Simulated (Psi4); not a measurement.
# HF/def2-QZVPD (density fitting, core potential, sweep point 6) run of TlBr (SMILES [Br][Tl])

What is the vertical singlet–triplet gap of TlBr at HF/def2-QZVPD (density fitting, core potential, sweep point 6)? 

Program for the calculation: Psi4 1.11.

## (1) The molecule

TlBr: 2 atoms, total charge 0, spin state singlet. SMILES: `[Br][Tl]`. The bond length is the measured one.

Bond lengths: Br1–Tl2 2.618 Å.

## (2) The energy at HF/def2-QZVPD (density fitting, core potential, sweep point 6)

The input, input.in:

```
memory 1.6 GB

molecule m {
  0 1
  Br     0.00000000     0.00000000     0.00000000
  Tl     0.00000000     0.00000000     4.94766393
  units au
  symmetry c1
}

set globals {
  basis def2-QZVPD
  puream true
  scf_type df
}

e_tot = energy("hf")
```

Started as:

```sh
$ psi4 -n 1 input.in input.out
```

input.out (excerpt; [...] marks lines left out):

```text
[...]
    !!!  WARNING: ECP capability is in beta. Please check occupations closely.  !!!
[...]
  Running in c1 symmetry.
[...]
  Nuclear repulsion =  148.554956520662472
[...]
  Multiplicity = 1
[...]
  Nalpha       = 28
  Nbeta        = 28
[...]
    Number of basis functions: 172
[...]
   @DF-RHF iter   1: -2743.68515200058118   -2.55318e+00   1.04679e-02 DIIS/ADIIS
[...]
   @DF-RHF iter   8: -2744.07013085003246   -3.20578e-07   6.53105e-07 DIIS
[...]
    Orbital Energies [Eh]
    ---------------------
    Doubly Occupied:
       1A   -489.963991     2A    -65.104614     3A    -58.459382
       4A    -58.459082     5A    -58.459082     6A     -9.777070
       7A     -7.385513     8A     -7.383765     9A     -7.383765
      10A     -5.672277    11A     -3.499129    12A     -3.499129
      13A     -3.494165    14A     -3.127431    15A     -3.126584
      16A     -3.126584    17A     -3.124594    18A     -3.124594
      19A     -0.955140    20A     -0.874929    21A     -0.874929
      22A     -0.869717    23A     -0.869717    24A     -0.859168
      25A     -0.508054    26A     -0.379052    27A     -0.379052
      28A     -0.344552
[...]
  @DF-RHF Final Energy: -2744.07013085003246
   => Energetics <=
    Nuclear Repulsion Energy =            148.5549565206624720
    One-Electron Energy =               -4183.0804286742331897
    Two-Electron Energy =                1290.4553413035384892
    Total Energy =                      -2744.0701308500320010
[...]
 Multipole Moments:
 ------------------------------------------------------------------------------------
     Multipole            Electronic (a.u.)      Nuclear  (a.u.)        Total (a.u.)
 ------------------------------------------------------------------------------------
 L = 1.  Multiply by 2.5417464519 to convert [e a0] to [Debye]
 Dipole X            :          0.0000016            0.0000000            0.0000016
 Dipole Y            :         -0.0000010            0.0000000           -0.0000010
 Dipole Z            :         97.9951324          -96.1467641            1.8483683
 Magnitude           :                                                    1.8483683
[...]
```

It took 5.1 s on 1 thread of Intel Xeon Platinum 8375C at 2.90GHz (Ice Lake), shared host; peak memory 0.4 GiB.

## (3) The triplet, same level

The input, brtl.dat:

```
memory 1600 mb

molecule geom {
  0 3
  Br     0.00000000     0.00000000     0.00000000
  Tl     0.00000000     0.00000000     4.94766393
  units au
  symmetry c1
}

set {
  reference uhf
  puream    true
  scf_type  df
  maxiter   150
}

energy('hf/def2-QZVPD')
print_variables()
```

Started as:

```sh
$ psi4 -i brtl.dat -o brtl.out -n 1
```

brtl.out (excerpt; [...] marks lines left out):

```text
[...]
    !!!  WARNING: ECP capability is in beta. Please check occupations closely.  !!!
[...]
  Running in c1 symmetry.
[...]
  Nuclear repulsion =  148.554956520662472
[...]
  Multiplicity = 3
[...]
  Nalpha       = 29
  Nbeta        = 27
[...]
    Number of basis functions: 172
[...]
   @DF-UHF iter   1: -2743.57347789982714   -2.44150e+00   1.03226e-02 ADIIS/DIIS
[...]
   @DF-UHF iter  11: -2743.95123930276486   -3.90893e-07   5.17927e-07 DIIS
[...]
   @S^2 Observed:                2.045425654E+00
[...]
    Orbital Energies [Eh]
    ---------------------
    Alpha Occupied:
       1A   -490.041084     2A    -65.180235     3A    -58.538848
       4A    -58.533907     5A    -58.533844     6A     -9.854093
       7A     -7.472293     8A     -7.456565     9A     -7.456482
      10A     -5.680897    11A     -3.506864    12A     -3.506540
      13A     -3.502139    14A     -3.209671    15A     -3.205857
      16A     -3.205460    17A     -3.193884    18A     -3.193879
      19A     -1.035559    20A     -0.885248    21A     -0.884502
      22A     -0.878147    23A     -0.877219    24A     -0.874962
      25A     -0.571237    26A     -0.445290    27A     -0.441091
      28A     -0.431971    29A     -0.212801
    Alpha Virtual:
[...]
  @DF-UHF Final Energy: -2743.95123930276486
   => Energetics <=
    Nuclear Repulsion Energy =            148.5549565206624720
    One-Electron Energy =               -4180.3666591722867452
    Two-Electron Energy =                1287.8604633488594118
    Total Energy =                      -2743.9512393027648613
  UHF NO Occupations:
  HONO-2 :   27  A 1.9806120
  HONO-1 :   28  A 1.0000000
[...]
 Multipole Moments:
 ------------------------------------------------------------------------------------
     Multipole            Electronic (a.u.)      Nuclear  (a.u.)        Total (a.u.)
 ------------------------------------------------------------------------------------
 L = 1.  Multiply by 2.5417464519 to convert [e a0] to [Debye]
 Dipole X            :         -0.0000086            0.0000000           -0.0000086
 Dipole Y            :          0.0000079            0.0000000            0.0000079
 Dipole Z            :         96.7159947          -96.1467641            0.5692306
 Magnitude           :                                                    0.5692306
[...]
```

Run time: 6.3 s. Hardware: 1 thread of Intel Xeon Platinum 8375C at 2.90GHz (Ice Lake), shared host; peak memory 0.4 GiB.

## (4) What came out

Level: HF/def2-QZVPD (density fitting, core potential, sweep point 6).

| quantity | value |
| --- | --- |
| singlet: total energy | -2744.07013 Eh |
| singlet: dipole moment | 4.70 D |
| singlet: HOMO energy | -9.38 eV |
| singlet: LUMO energy | 0.30 eV |
| singlet: HOMO–LUMO gap | 9.67 eV |
| triplet: total energy | -2743.95124 Eh |
| triplet: dipole moment | 1.45 D |
| triplet: HOMO energy (highest over α and β) | -5.79 eV |
| triplet: LUMO energy (lowest over α and β) | -2.18 eV |
| triplet: ⟨S²⟩ | 2.045 |
| vertical energy of the triplet above the singlet | 3.235 eV |

What this shows: At this shape the triplet lies 3.24 eV (75 kcal/mol) above the singlet.
